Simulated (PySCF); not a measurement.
# One shape, several levels: CHBrCl− (SMILES Cl[CH-]Br)

We compute a comparison of 6 runs (B2PLYP/STO-3G, PBE/STO-3G, PBE0/STO-3G, UPBE0/STO-3G, UMP2/STO-3G, NEVPT2(2,2)/STO-3G) of CHBrCl−. Input form: a Python script.

The calculation is run with PySCF 2.14.0.

8 further runs of the same task are left out: 8 set aside as unsound or not needed.

**1. The molecule**

The species is CHBrCl− (4 atoms), meant as a singlet with charge -1. SMILES: `Cl[CH-]Br`. The C2–Br3 distance was set to 3.038 Å, away from the relaxed value. At this shape a bond of the SMILES string is far longer than usual.

Bond lengths: Cl1–C2 1.837 Å, C2–H4 1.116 Å. Angles: Cl1–C2–H4 101.3°. A long bond or contact: C2–Br3 3.038 Å.

**2. The energy at B2PLYP/STO-3G (run 1)**

Input file calc.py:

```python
from pyscf import gto, dft, mp

mol = gto.M(
    atom=[
    ('Cl', (-1.812734, 0.978902, -1.128483)),
    ('C', (0.007206, 0.741892, -1.197303)),
    ('Br', (0.722340, -1.324760, 0.911050)),
    ('H', (0.368036, 1.670672, -0.693673)),
],
    verbose=3,
    basis='sto-3g',
    spin=0,
    max_memory=1860,
    charge=-1,
)

mf = dft.RKS(mol)
mf.xc = '0.53*HF + 0.47*B88, 0.73*LYP'
mf.grids.level = 5
mf.conv_tol = 1e-10
mf.kernel()
if not mf.converged:
    mf = mf.newton().run(mf.mo_coeff, mf.mo_occ)

pt = mp.MP2(mf, frozen=15).run()
energy = mf.e_tot + 0.27 * pt.e_corr
print('PT2 part  %.8f' % (0.27 * pt.e_corr))
print('Final energy', energy)
```

Launch:

```sh
$ OMP_NUM_THREADS=1 python calc.py
```

What it wrote:

```text
converged SCF energy = -3038.61270614783
E(RMP2) = -3038.71377682218  E_corr = -0.10107067435659
E(SCS-RMP2) = -3038.7249273904  E_corr = -0.112221242571609
PT2 part  -0.02728908
Final energy -3038.639995229901
```

Wall time 4.8 s (1 thread of Arm Neoverse V1, shared host); peak memory 0.25 GiB.

**3. The energy at PBE/STO-3G (run 2)**

Input file calc.py:

```python
from pyscf import gto, dft

system = gto.M(
    atom='Cl -1.812734 0.978902 -1.128483; C 0.007206 0.741892 -1.197303; Br 0.722340 -1.324760 0.911050; H 0.368036 1.670672 -0.693673',
    spin=0,
    basis='sto-3g',
    max_memory=1860,
    verbose=3,
    charge=-1,
)

mf = dft.RKS(system)
mf.xc = 'pbe'
mf.grids.level = 5
mf.conv_tol = 1e-10
mf.kernel()
if not mf.converged:
    mf = mf.newton().run(mf.mo_coeff, mf.mo_occ)

e_final = mf.e_tot
print('E = %.10f Eh' % e_final)
```

Launch:

```sh
$ OMP_NUM_THREADS=1 python calc.py
```

What it wrote:

```text
converged SCF energy = -3038.51779548775
E = -3038.5177954878 Eh
```

It took 9.6 s on 1 thread of Arm Neoverse V1, shared host; peak memory 0.25 GiB.

Runs 3 to 5 aren't shown in full; the table further down has their settings and results.

**4. The energy at NEVPT2(2,2)/STO-3G (run 6)**

Input file input.py:

```python
import numpy
from pyscf import gto, scf, mp, mcscf, mrpt

mol = gto.Mole()
mol.atom = [
    ('Cl', (-1.812734, 0.978902, -1.128483)),
    ('C', (0.007206, 0.741892, -1.197303)),
    ('Br', (0.722340, -1.324760, 0.911050)),
    ('H', (0.368036, 1.670672, -0.693673)),
]
mol.max_memory = 1860
mol.charge = -1
mol.basis = 'sto-3g'
mol.spin = 0
mol.verbose = 3
mol.build()

mf = mol.RHF()
mf.conv_tol = 1e-10
mf.kernel()
if not mf.converged:
    mf = mf.newton().run(mf.mo_coeff, mf.mo_occ)

pt = mp.MP2(scf.addons.convert_to_uhf(mf)).run()
noons, natorbs = mcscf.addons.make_natural_orbitals(pt)
print('natural occupations', numpy.round(noons[:40], 4))
cas = mcscf.CASSCF(mf, 2, 2)
cas.fix_spin_(ss=0.0)
cas.natorb = True
cas.kernel(natorbs)
e_pt2 = mrpt.NEVPT(cas).kernel()
e_final = cas.e_tot + e_pt2
print('Final energy', e_final)
```

Launch:

```sh
$ OMP_NUM_THREADS=1 python input.py
```

What it wrote:

```text
converged SCF energy = -3036.97312065901
E(UMP2) = -3037.03063450128  E_corr = -0.0575138422620159
E(SCS-UMP2) = -3037.03684134767  E_corr = -0.0637206886518181
natural occupations [2.     2.     2.     2.     2.     2.     2.     2.     2.     2.
 2.     2.     2.     2.     2.     2.     2.     2.     2.     2.
 1.9999 1.9999 1.9999 1.9996 1.9996 1.997  1.9875 1.9865 1.9796 1.9702
 0.0423 0.0242 0.0136]
CASSCF energy = -3036.99211715858
CASCI E = -3036.99211715858  E(CI) = -0.581670505811871  S^2 = 0.0000000
Sr    (-1)',   E = -0.00000000000397
Si    (+1)',   E = 0.00000000059714
Sijrs (0)  ,   E = -0.02514935838746
Sijr  (+1) ,   E = -0.00849527954886
Srsi  (-1) ,   E = -0.00280730225932
Srs   (-2) ,   E = -0.00068467363640
Sij   (+2) ,   E = -0.00255895213746
Sir   (0)' ,   E = -0.00439221151043
Nevpt2 Energy = -0.044087776886763
Final energy -3037.0362049354694
```

Wall time 1.7 s (1 thread of Arm Neoverse V1, shared host); peak memory 0.12 GiB.

**5. Overview of the runs**

```
run               level  frozen core orbitals  follow instability   energy (Eh)  HOMO energy (eV)  LUMO energy (eV)  HOMO–LUMO gap (eV)  wall time
  1       B2PLYP/STO-3G                    15                   –  -3038.639995              2.29              7.41                5.13      4.8 s
  2          PBE/STO-3G                     –                   –  -3038.517795              4.29              5.49                1.20      9.6 s
  3         PBE0/STO-3G                     –                   –  -3038.808209              3.03              6.11                3.08      5.1 s
  4        UPBE0/STO-3G                     –                 yes  -3038.808209              3.03              6.11                3.08       18 s
  5         UMP2/STO-3G                    15                 yes  -3037.028815              1.50              9.76                8.26      1.1 s
  6  NEVPT2(2,2)/STO-3G                     –                   –  -3037.036205              1.17              9.84                8.68      1.7 s
```

**6. Results**

```
                                                    quantity           value
                                         run 6: total energy  -3037.03620 Eh
                  run 6: HOMO energy (Hartree–Fock orbitals)         1.17 eV
                  run 6: LUMO energy (Hartree–Fock orbitals)         9.84 eV
run 6: HOMO–LUMO gap (to an unbound level, set by the basis)         8.68 eV
```

In words: Over runs 1, 2, 3, 4 the HOMO–LUMO gap runs from 1.20 eV (PBE/STO-3G) to 5.13 eV (B2PLYP/STO-3G). The empty levels of an anion lie above zero and hang on the basis. A double hybrid's value is that of its SCF part. Totals of different functionals can't be ranked against each other. In runs 1, 2, 3, 4, 5, 6 the HOMO lies above zero, so the outermost electron may be held by the basis alone. In runs 1, 2, 3, 4, 5, 6 the basis is minimal, so the values are rough. Spin contamination of the reference: run 5 ⟨S²⟩ = 0.58. All runs together took 40 s, the longest 18 s.
